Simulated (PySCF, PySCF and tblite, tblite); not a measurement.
# nido-2-CB5H9 (Me for H, site c on C) (C₂H₁₁B₅): a path driven as a shift of bonds, and NMR exchange, part 2 of 2

PySCF and tblite. Atoms count from 0.

## (11) Shieldings, end: PBE0/pcSseg-1

The job: settings as JSON, then the geometry in Å.

```
{"job": {"kind": "nmr", "xc": "PBE0", "basis": "pcSseg-1", "pop": false}, "charge": 0, "multiplicity": 1}
C     -0.656565    -0.556134    -0.118037
B     -1.213751     0.760118     0.452405
B      1.426772     0.919800    -0.805918
B      0.023350     1.836922     0.533930
B      0.888845    -0.071565     0.563767
B      0.504958    -0.553962    -1.110798
C     -1.381839    -1.861051     0.170201
H     -2.265740    -1.943407    -0.463419
H     -1.714500    -1.911433     1.206721
H     -0.748488    -2.725305    -0.026661
H      0.685660     0.999922     1.303300
H      2.530978     1.222048    -1.069100
H      0.184474     2.880730     1.065828
H      1.450196    -0.792538     1.303850
H      0.936444    -1.501630    -1.649639
H     -2.213119     0.738777     1.079302
H      0.731685     1.978550    -0.583624
H      0.742814     0.561760    -1.839928
```

Log:

```text
coarse grid: 14424 points
cycle   1  E = -206.6202885960  dE =  1.033e+00  |g| = 4.021e-01  |ddm| = 3.694e+00
cycle   2  E = -206.5972022741  dE =  2.309e-02  |g| = 5.063e-01  |ddm| = 1.058e+00
cycle   3  E = -206.6709889526  dE = -7.379e-02  |g| = 8.708e-02  |ddm| = 6.611e-01
cycle   4  E = -206.6728936145  dE = -1.905e-03  |g| = 2.433e-02  |ddm| = 1.058e-01
cycle   5  E = -206.6730519969  dE = -1.584e-04  |g| = 5.230e-03  |ddm| = 2.817e-02
cycle   6  E = -206.6730593612  dE = -7.364e-06  |g| = 1.285e-03  |ddm| = 7.380e-03
final grid: 137552 points
cycle   7  E = -206.7063798861  dE = -5.036e-05  |g| = 8.296e-03  |ddm| = 4.493e-02
cycle   8  E = -206.7063689407  dE =  1.095e-05  |g| = 1.049e-02  |ddm| = 2.038e-02
cycle   9  E = -206.7064002021  dE = -3.126e-05  |g| = 1.223e-03  |ddm| = 1.154e-02
cycle  10  E = -206.7064006236  dE = -4.216e-07  |g| = 2.298e-04  |ddm| = 1.558e-03
cycle  11  E = -206.7064006360  dE = -1.240e-08  |g| = 8.118e-05  |ddm| = 3.145e-04
cycle  12  E = -206.7064006380  dE = -2.007e-09  |g| = 2.252e-05  |ddm| = 1.213e-04
cycle  13  E = -206.7064006382  dE = -1.463e-10  |g| = 5.689e-06  |ddm| = 3.135e-05
converged SCF energy = -206.7064006382

GIAO shielding tensors (ppm)
atom      isotropic    diamagn.    paramagn.     s11        s22        s33       span
  0 C       77.102     264.425    -187.324      7.281     30.598    193.426    186.145
  1 B       42.138     195.386    -153.248    -11.903      4.962    133.357    145.260
  2 B      116.115     200.754     -84.639     83.972    116.088    148.286     64.314
  3 B      115.208     200.689     -85.480     82.459    111.659    151.507     69.048
  4 B      144.240     202.453     -58.214    131.521    142.932    158.266     26.746
  5 B       81.925     199.594    -117.669     40.654     76.792    128.328     87.673
  6 C      160.984     243.957     -82.972    144.874    151.057    187.023     42.149
  7 H       29.235      28.663       0.572     25.742     26.436     35.526      9.785
  8 H       29.669      29.716      -0.047     25.208     28.246     35.551     10.344
  9 H       29.944      29.646       0.298     24.962     28.985     35.887     10.925
 10 H       35.252      33.031       2.221     31.403     33.393     40.960      9.557
 11 H       28.359      29.027      -0.668     24.613     26.229     34.235      9.622
 12 H       27.962      29.901      -1.940     25.210     26.240     32.434      7.224
 13 H       30.433      30.961      -0.527     25.920     27.254     38.126     12.207
 14 H       26.635      31.186      -4.551     24.836     26.440     28.629      3.793
 15 H       24.853      31.566      -6.712     21.795     25.985     26.780      4.985
 16 H       34.801      32.283       2.518     29.694     31.939     42.769     13.076
 17 H       33.815      31.306       2.510     28.505     33.827     39.114     10.609
```

Wall time 17 s (1 thread of Arm Neoverse V2, shared host); peak memory 0.81 GiB.

In short: HOMO -7.65 eV, LUMO -1.11 eV; dipole 0.86 D.

## (12) Kinetics and line shapes

The job: settings as JSON, then the geometry in Å.

```
{"job": {"charge": 0, "mult": 1, "kind": "path", "motion": "shift", "what": "exchange of bridging and terminal hydrogen", "atoms": [15, 10, 1, 3], "drives": [{"terms": [["d", [15, 3], 1], ["d", [10, 3], -1]], "neg": true, "n": 14}], "study": "path", "level": {"kind": "nmr", "xc": "PBE0", "basis": "pcSseg-1"}, "fields": [60, 300, 900], "first": 1, "seed": 699, "refine": {"xc": "PBE0", "basis": "def2-SVP"}}, "charge": 0, "multiplicity": 1}
C     -0.665326    -0.666905    -0.051044
B     -0.883921     0.547138     0.830197
B      1.274782     0.966968    -0.951631
B      0.369665     1.763068     0.467861
B      0.863158     0.090405     0.499289
B      0.376900    -0.562076    -1.146736
C     -1.238455    -2.010930     0.339189
H     -2.191035    -2.161286    -0.172166
H     -1.425048    -2.072626     1.410231
H     -0.577694    -2.828416     0.054865
H     -1.529740     0.561111     1.810136
H      2.347982     1.192320    -1.373213
H      0.716831     2.626796     1.184533
H      1.570008    -0.456677     1.257024
H      0.768762    -1.459583    -1.793449
H     -0.910010     1.760828     0.246146
H      0.689511     2.138082    -0.760392
H      0.434898     0.578079    -1.862495
```

Log:

```text
stationary points (kcal/mol above the start)
  n  kind          group   xTB      DFT    lowest mode
  0  minimum      Cs       0.00     0.00     107.0
  1  saddle       C1      33.61    56.12    -627.1
  2  minimum      C1      19.02    47.81     124.2

GFN2-xTB energies: T/K, barrier G, reaction G (kcal/mol), k forward, k back (1/s)
 150.00    32.20    18.79   7.72e-35   9.27e-08
 200.00    32.16    18.75   5.99e-23    0.00927
 250.00    32.12    18.70   8.74e-16       9.69
 298.15    32.07    18.64   3.85e-11        887
 350.00    32.02    18.57   1.48e-07   2.92e+04
 400.00    31.97    18.50   5.65e-05   3.63e+05
 500.00    31.89    18.36       0.24   1.27e+07

PBE0/pcSseg-1 + D3(BJ) energies: T/K, barrier G, reaction G (kcal/mol), k forward, k back (1/s)
 150.00    54.71    47.58   1.21e-67        128
 200.00    54.68    47.54    1.5e-47   6.65e+04
 250.00    54.63    47.49   1.82e-35   2.96e+06
 298.15    54.59    47.43   1.21e-27   3.52e+07
 350.00    54.54    47.36   1.29e-21   2.41e+08
 400.00    54.49    47.29   2.82e-17   9.73e+08
 500.00    54.41    47.15   3.45e-11      7e+09
```

Barriers by level (kcal/mol; entropies in cal/(mol K)). Zero-point and thermal terms come from xTB in every row. ΔG‡ leaves symmetry out; the rate counts equivalent paths (a factor of 2); effective ΔG‡, where given, is the barrier that would give that rate by Eyring's equation alone:

| level | ΔE‡ | with zero-point | ΔH‡ | ΔS‡ | ΔG‡ (298 K) | ΔE of reaction | k at 298 K (1/s) | effective ΔG‡ |
| --- | --- | --- | --- | --- | --- | --- | --- | --- |
| GFN2-xTB | 33.61 | 32.21 | 32.31 | 0.8 | 32.07 | 19.02 | 3.9e-11 | 31.66 |
| PBE0/pcSseg-1 + D3(BJ) | 56.12 | 54.72 | 54.83 | 0.8 | 54.59 | 47.81 | 1.2e-27 | 54.18 |

Sites that the driver pairs across this motion, and where their lines would merge (no couplings; faster rotations or exchange between molecules can average them sooner):

| nucleus | sites: shielding (ppm) | proton frequency (MHz) | spread (Hz) | coalescence (K) | lines at 298 K |
| --- | --- | --- | --- | --- | --- |
| ¹¹B | B1, B5: 87.9; B1 (end): 42.1; B5 (end): 81.9 | 900 | 13229 | not given | – |
| ¹H | H15, H17: 34.61; H15 (end): 24.85; H17 (end): 33.81 | 900 | 8781 | not given | – |
| ¹H | H10, H14: 26.85; H10 (end): 35.25; H14 (end): 26.64 | 900 | 7755 | not given | – |
| ¹³C | C0: 45.0; C0 (end): 77.1 | 900 | 7263 | not given | – |
| ¹¹B | B4: 156.7; B4 (end): 144.2 | 900 | 3602 | not given | – |
| ¹H | H13: 32.69; H13 (end): 30.43 | 900 | 2028 | not given | – |
| ¹H | H16: 32.66; H16 (end): 34.80 | 900 | 1931 | not given | – |
| ¹¹B | B2, B3: 113.6; B2 (end): 116.1; B3 (end): 115.2 | 900 | 724 | not given | – |

A dash: the driver gave no coalescence for this row (it judged the minor form too scarce).

Rows that set an atom against itself at the end compare its shielding in the two forms.

## (13) Shieldings, start: B97-D/pcSseg-1

The job: settings as JSON, then the geometry in Å.

```
{"job": {"kind": "nmr", "xc": "B97-D", "basis": "pcSseg-1", "pop": false}, "charge": 0, "multiplicity": 1}
C     -0.665326    -0.666905    -0.051044
B     -0.883921     0.547138     0.830197
B      1.274782     0.966968    -0.951631
B      0.369665     1.763068     0.467861
B      0.863158     0.090405     0.499289
B      0.376900    -0.562076    -1.146736
C     -1.238455    -2.010930     0.339189
H     -2.191035    -2.161286    -0.172166
H     -1.425048    -2.072626     1.410231
H     -0.577694    -2.828416     0.054865
H     -1.529740     0.561111     1.810136
H      2.347982     1.192320    -1.373213
H      0.716831     2.626796     1.184533
H      1.570008    -0.456677     1.257024
H      0.768762    -1.459583    -1.793449
H     -0.910010     1.760828     0.246146
H      0.689511     2.138082    -0.760392
H      0.434898     0.578079    -1.862495
```

Log:

```text
coarse grid: 14424 points
cycle   1  E = -206.7731377052  dE =  7.141e-01  |g| = 5.197e-01  |ddm| = 3.865e+00
cycle   2  E = -206.6239612427  dE =  1.492e-01  |g| = 8.751e-01  |ddm| = 1.731e+00
cycle   3  E = -206.8554252510  dE = -2.315e-01  |g| = 1.693e-01  |ddm| = 1.258e+00
cycle   4  E = -206.8630848707  dE = -7.660e-03  |g| = 5.299e-02  |ddm| = 2.132e-01
cycle   5  E = -206.8638124637  dE = -7.276e-04  |g| = 1.680e-02  |ddm| = 6.794e-02
cycle   6  E = -206.8638928573  dE = -8.039e-05  |g| = 4.731e-03  |ddm| = 2.199e-02
cycle   7  E = -206.8638991878  dE = -6.330e-06  |g| = 9.047e-04  |ddm| = 6.005e-03
final grid: 137552 points
cycle   8  E = -206.8844858620  dE = -1.091e-04  |g| = 6.469e-03  |ddm| = 7.823e-02
cycle   9  E = -206.8844568992  dE =  2.896e-05  |g| = 1.196e-02  |ddm| = 1.984e-02
cycle  10  E = -206.8844968224  dE = -3.992e-05  |g| = 1.849e-03  |ddm| = 1.347e-02
cycle  11  E = -206.8844978451  dE = -1.023e-06  |g| = 4.262e-04  |ddm| = 2.662e-03
cycle  12  E = -206.8844978956  dE = -5.053e-08  |g| = 9.496e-05  |ddm| = 5.932e-04
cycle  13  E = -206.8844978980  dE = -2.359e-09  |g| = 3.418e-05  |ddm| = 1.620e-04
cycle  14  E = -206.8844978983  dE = -3.173e-10  |g| = 1.009e-05  |ddm| = 5.013e-05
converged SCF energy = -206.8844978983

GIAO shielding tensors (ppm)
atom      isotropic    diamagn.    paramagn.     s11        s22        s33       span
  0 C       44.295     265.638    -221.343    -47.423    -12.896    193.205    240.628
  1 B       87.901     202.565    -114.664     51.141     84.673    127.888     76.748
  2 B      112.458     201.135     -88.676     86.394    117.900    133.082     46.687
  3 B      112.384     201.140     -88.756     86.269    117.822    133.063     46.794
  4 B      154.225     206.515     -52.290    137.195    142.528    182.953     45.758
  5 B       87.899     202.560    -114.662     51.150     84.709    127.837     76.687
  6 C      154.360     245.447     -91.086    138.255    144.740    180.087     41.832
  7 H       29.164      28.712       0.452     25.980     26.034     35.478      9.498
  8 H       29.471      30.135      -0.663     24.666     28.581     35.167     10.500
  9 H       29.466      30.132      -0.665     24.651     28.590     35.157     10.506
 10 H       27.176      32.324      -5.148     24.151     27.349     30.028      5.877
 11 H       28.251      29.482      -1.231     24.291     26.335     34.129      9.838
 12 H       28.247      29.484      -1.237     24.289     26.332     34.119      9.830
 13 H       32.849      31.986       0.863     26.983     27.674     43.890     16.907
 14 H       27.177      32.320      -5.143     24.150     27.345     30.034      5.884
 15 H       34.514      32.966       1.548     28.195     35.381     39.966     11.771
 16 H       32.560      30.427       2.133     29.337     32.691     35.653      6.316
 17 H       34.510      32.959       1.551     28.199     35.372     39.959     11.760
```

Run time: 27 s. Hardware: 1 thread of Arm Neoverse V2, shared host; peak memory 0.63 GiB.

In short: HOMO -6.69 eV, LUMO -1.28 eV; dipole 1.42 D.

## (14) Single-point energy, saddle of leg 1: B97-D/pcSseg-1

The job: settings as JSON, then the geometry in Å.

```
{"job": {"kind": "sp", "xc": "B97-D", "basis": "pcSseg-1", "pop": false}, "charge": 0, "multiplicity": 1}
C     -0.579794    -0.604887    -0.184528
B     -0.902992     0.761841     0.658267
B      1.396682     1.045921    -0.767300
B      0.248384     1.868995     0.311414
B      0.798344     0.042574     0.549979
B      0.443795    -0.615392    -1.258579
C     -1.338801    -1.843567     0.229795
H     -2.313682    -1.854201    -0.259725
H     -1.509928    -1.872929     1.305689
H     -0.815709    -2.755199    -0.060975
H     -0.351314     0.527379     1.763850
H      2.526971     1.227017    -1.040980
H      0.613645     2.774962     0.971875
H      1.464486    -0.517908     1.338883
H      0.879669    -1.539255    -1.836086
H     -2.025254     0.789598     1.023042
H      0.691917     2.096378    -0.931928
H      0.773582     0.468671    -1.812691
```

Log:

```text
coarse grid: 14424 points
cycle   1  E = -206.6826805961  dE =  7.042e-01  |g| = 5.314e-01  |ddm| = 3.868e+00
cycle   2  E = -206.4945643774  dE =  1.881e-01  |g| = 9.380e-01  |ddm| = 1.823e+00
cycle   3  E = -206.7571697023  dE = -2.626e-01  |g| = 2.574e-01  |ddm| = 1.412e+00
cycle   4  E = -206.7764562768  dE = -1.929e-02  |g| = 4.868e-02  |ddm| = 3.056e-01
cycle   5  E = -206.7770253438  dE = -5.691e-04  |g| = 2.159e-02  |ddm| = 8.436e-02
cycle   6  E = -206.7771628441  dE = -1.375e-04  |g| = 7.052e-03  |ddm| = 3.338e-02
cycle   7  E = -206.7771778602  dE = -1.502e-05  |g| = 1.348e-03  |ddm| = 9.926e-03
cycle   8  E = -206.7771783709  dE = -5.107e-07  |g| = 4.492e-04  |ddm| = 2.471e-03
final grid: 137552 points
cycle   9  E = -206.7995063790  dE = -1.161e-04  |g| = 1.116e-02  |ddm| = 7.815e-02
cycle  10  E = -206.7993407199  dE =  1.657e-04  |g| = 2.539e-02  |ddm| = 4.055e-02
cycle  11  E = -206.7995425345  dE = -2.018e-04  |g| = 2.991e-03  |ddm| = 3.004e-02
cycle  12  E = -206.7995451087  dE = -2.574e-06  |g| = 7.130e-04  |ddm| = 3.955e-03
cycle  13  E = -206.7995452387  dE = -1.301e-07  |g| = 2.549e-04  |ddm| = 1.125e-03
cycle  14  E = -206.7995452581  dE = -1.934e-08  |g| = 7.066e-05  |ddm| = 3.968e-04
cycle  15  E = -206.7995452596  dE = -1.546e-09  |g| = 2.312e-05  |ddm| = 1.288e-04
cycle  16  E = -206.7995452598  dE = -1.703e-10  |g| = 7.256e-06  |ddm| = 4.020e-05
converged SCF energy = -206.7995452598
```

Wall time 22 s (1 thread of Arm Neoverse V2, shared host); peak memory 0.52 GiB.

In short: HOMO -6.15 eV, LUMO -3.13 eV; dipole 0.98 D.

## (15) Shieldings, end: B97-D/pcSseg-1

The job: settings as JSON, then the geometry in Å.

```
{"job": {"kind": "nmr", "xc": "B97-D", "basis": "pcSseg-1", "pop": false}, "charge": 0, "multiplicity": 1}
C     -0.656565    -0.556134    -0.118037
B     -1.213751     0.760118     0.452405
B      1.426772     0.919800    -0.805918
B      0.023350     1.836922     0.533930
B      0.888845    -0.071565     0.563767
B      0.504958    -0.553962    -1.110798
C     -1.381839    -1.861051     0.170201
H     -2.265740    -1.943407    -0.463419
H     -1.714500    -1.911433     1.206721
H     -0.748488    -2.725305    -0.026661
H      0.685660     0.999922     1.303300
H      2.530978     1.222048    -1.069100
H      0.184474     2.880730     1.065828
H      1.450196    -0.792538     1.303850
H      0.936444    -1.501630    -1.649639
H     -2.213119     0.738777     1.079302
H      0.731685     1.978550    -0.583624
H      0.742814     0.561760    -1.839928
```

Log:

```text
coarse grid: 14424 points
cycle   1  E = -206.7050548980  dE =  6.117e-01  |g| = 5.098e-01  |ddm| = 3.850e+00
cycle   2  E = -206.5506305869  dE =  1.544e-01  |g| = 8.828e-01  |ddm| = 1.669e+00
cycle   3  E = -206.7816698803  dE = -2.310e-01  |g| = 1.692e-01  |ddm| = 1.256e+00
cycle   4  E = -206.7898571695  dE = -8.187e-03  |g| = 3.820e-02  |ddm| = 2.161e-01
cycle   5  E = -206.7902297913  dE = -3.726e-04  |g| = 1.175e-02  |ddm| = 5.255e-02
cycle   6  E = -206.7902641619  dE = -3.437e-05  |g| = 5.137e-03  |ddm| = 1.814e-02
cycle   7  E = -206.7902730356  dE = -8.874e-06  |g| = 1.204e-03  |ddm| = 7.660e-03
final grid: 137552 points
cycle   8  E = -206.8133474502  dE = -1.024e-04  |g| = 7.763e-03  |ddm| = 7.466e-02
cycle   9  E = -206.8133069129  dE =  4.054e-05  |g| = 1.409e-02  |ddm| = 2.636e-02
cycle  10  E = -206.8133642300  dE = -5.732e-05  |g| = 1.724e-03  |ddm| = 1.734e-02
cycle  11  E = -206.8133651161  dE = -8.861e-07  |g| = 4.460e-04  |ddm| = 2.683e-03
cycle  12  E = -206.8133651700  dE = -5.387e-08  |g| = 1.311e-04  |ddm| = 6.841e-04
cycle  13  E = -206.8133651744  dE = -4.471e-09  |g| = 5.705e-05  |ddm| = 2.106e-04
cycle  14  E = -206.8133651755  dE = -1.022e-09  |g| = 1.548e-05  |ddm| = 8.523e-05
cycle  15  E = -206.8133651755  dE = -6.946e-11  |g| = 3.825e-06  |ddm| = 2.119e-05
converged SCF energy = -206.8133651755

GIAO shielding tensors (ppm)
atom      isotropic    diamagn.    paramagn.     s11        s22        s33       span
  0 C       73.011     263.528    -190.517      6.801     27.373    184.859    178.058
  1 B       45.418     197.390    -151.972     -4.721     11.801    129.174    133.895
  2 B      113.790     201.683     -87.893     83.885    112.878    144.606     60.721
  3 B      112.122     201.798     -89.676     80.684    107.237    148.445     67.761
  4 B      140.649     203.223     -62.573    127.336    139.911    154.701     27.365
  5 B       81.838     201.643    -119.805     42.357     78.270    124.888     82.531
  6 C      154.797     244.058     -89.261    138.745    144.461    181.187     42.442
  7 H       29.353      28.832       0.522     26.138     26.714     35.209      9.071
  8 H       29.749      30.080      -0.330     25.589     28.454     35.205      9.616
  9 H       30.006      30.026      -0.021     25.367     29.088     35.561     10.194
 10 H       34.998      33.525       1.473     31.239     33.398     40.357      9.118
 11 H       28.582      29.239      -0.657     25.012     26.660     34.076      9.064
 12 H       28.161      29.972      -1.812     25.631     26.630     32.221      6.590
 13 H       30.572      31.346      -0.774     26.289     27.693     37.732     11.443
 14 H       26.949      31.829      -4.880     25.383     26.728     28.735      3.352
 15 H       25.286      32.197      -6.912     22.311     26.487     27.059      4.748
 16 H       34.628      33.076       1.552     29.760     31.817     42.307     12.547
 17 H       33.674      32.271       1.403     28.592     33.893     38.537      9.946
```

It took 29 s on 1 thread of Arm Neoverse V2, shared host; peak memory 0.64 GiB.

Key values: HOMO -6.48 eV, LUMO -1.84 eV; dipole 0.80 D.

## (16) Second level: B97-D/pcSseg-1 + D3(BJ)

Changed since step 12:

```diff
@@ -1,2 +1,2 @@
-{"job": {"charge": 0, "mult": 1, "kind": "path", "motion": "shift", "what": "exchange of bridging and terminal hydrogen", "atoms": [15, 10, 1, 3], "drives": [{"terms": [["d", [15, 3], 1], ["d", [10, 3], -1]], "neg": true, "n": 14}], "study": "path", "level": {"kind": "nmr", "xc": "PBE0", "basis": "pcSseg-1"}, "fields": [60, 300, 900], "first": 1, "seed": 699, "refine": {"xc": "PBE0", "basis": "def2-SVP"}}, "charge": 0, "multiplicity": 1}
+{"job": {"charge": 0, "mult": 1, "kind": "pathvar", "motion": "shift", "what": "exchange of bridging and terminal hydrogen", "atoms": [15, 10, 1, 3], "drives": [{"terms": [["d", [15, 3], 1], ["d", [10, 3], -1]], "neg": true, "n": 14}], "study": "path", "level": {"kind": "nmr", "xc": "B97-D", "basis": "pcSseg-1", "wide": true}, "fields": [60, 300, 900], "first": 1, "seed": 699, "refine": {"xc": "PBE0", "basis": "def2-SVP"}}, "charge": 0, "multiplicity": 1}
 C     -0.665326    -0.666905    -0.051044
```

Log:

```text
stationary points (kcal/mol above the start)
  n  kind          group   xTB      DFT    lowest mode
  0  minimum      Cs       0.00     0.00     107.0
  1  saddle       C1      33.61    53.35    -627.1
  2  minimum      C1      19.02    44.52     124.2

GFN2-xTB energies: T/K, barrier G, reaction G (kcal/mol), k forward, k back (1/s)
 150.00    32.20    18.79   7.72e-35   9.27e-08
 200.00    32.16    18.75   5.99e-23    0.00927
 250.00    32.12    18.70   8.74e-16       9.69
 298.15    32.07    18.64   3.85e-11        887
 350.00    32.02    18.57   1.48e-07   2.92e+04
 400.00    31.97    18.50   5.65e-05   3.63e+05
 500.00    31.89    18.36       0.24   1.27e+07

PBE0/pcSseg-1 + D3(BJ) energies: T/K, barrier G, reaction G (kcal/mol), k forward, k back (1/s)
 150.00    54.71    47.58   1.21e-67        128
 200.00    54.68    47.54    1.5e-47   6.65e+04
 250.00    54.63    47.49   1.82e-35   2.96e+06
 298.15    54.59    47.43   1.21e-27   3.52e+07
 350.00    54.54    47.36   1.29e-21   2.41e+08
 400.00    54.49    47.29   2.82e-17   9.73e+08
 500.00    54.41    47.15   3.45e-11      7e+09

B97-D/pcSseg-1 + D3(BJ) energies: T/K, barrier G, reaction G (kcal/mol), k forward, k back (1/s)
 150.00    51.94    44.29   1.34e-63       22.6
 200.00    51.90    44.25   1.61e-44   1.81e+04
 250.00    51.86    44.20   4.84e-33   1.04e+06
 298.15    51.81    44.14   1.31e-25   1.47e+07
 350.00    51.76    44.07   6.96e-20   1.15e+08
 400.00    51.72    44.00   9.26e-16   5.07e+08
 500.00    51.63    43.85   5.64e-10   4.15e+09
```

Barriers by level (kcal/mol; entropies in cal/(mol K)). Zero-point and thermal terms come from xTB in every row. ΔG‡ leaves symmetry out; the rate counts equivalent paths (a factor of 2); effective ΔG‡, where given, is the barrier that would give that rate by Eyring's equation alone:

| level | ΔE‡ | with zero-point | ΔH‡ | ΔS‡ | ΔG‡ (298 K) | ΔE of reaction | k at 298 K (1/s) | effective ΔG‡ |
| --- | --- | --- | --- | --- | --- | --- | --- | --- |
| GFN2-xTB | 33.61 | 32.21 | 32.31 | 0.8 | 32.07 | 19.02 | 3.9e-11 | 31.66 |
| PBE0/pcSseg-1 + D3(BJ) | 56.12 | 54.72 | 54.83 | 0.8 | 54.59 | 47.81 | 1.2e-27 | 54.18 |
| B97-D/pcSseg-1 + D3(BJ) | 53.35 | 51.95 | 52.05 | 0.8 | 51.81 | 44.52 | 1.3e-25 | 51.40 |

## (17) Summary of results

What follows sums up all 2 parts.

| quantity | value |
| --- | --- |
| barrier (PBE0/pcSseg-1 + D3(BJ)) | ΔE‡ 56.1, ΔG‡(298 K) 54.6 kcal/mol |
| barrier (GFN2-xTB) | ΔE‡ 33.6 kcal/mol |
| rate at 298 K | 1.2e-27 s⁻¹ |
| end of the path | 47.8 kcal/mol from the start |
| stages that failed or stayed incomplete | 1 |

In words: The barrier is 56.1 kcal/mol at the DFT level (xTB: 33.6); with thermal terms and the count of paths the DFT value gives a rate of 1.2e-27 s⁻¹ at 298 K. An error of 1.4 kcal/mol changes that rate tenfold. The DFT refinement failed, so xTB geometries stand. B97-D/pcSseg-1 + D3(BJ) moves the barrier from 56.1 to 53.4 kcal/mol.
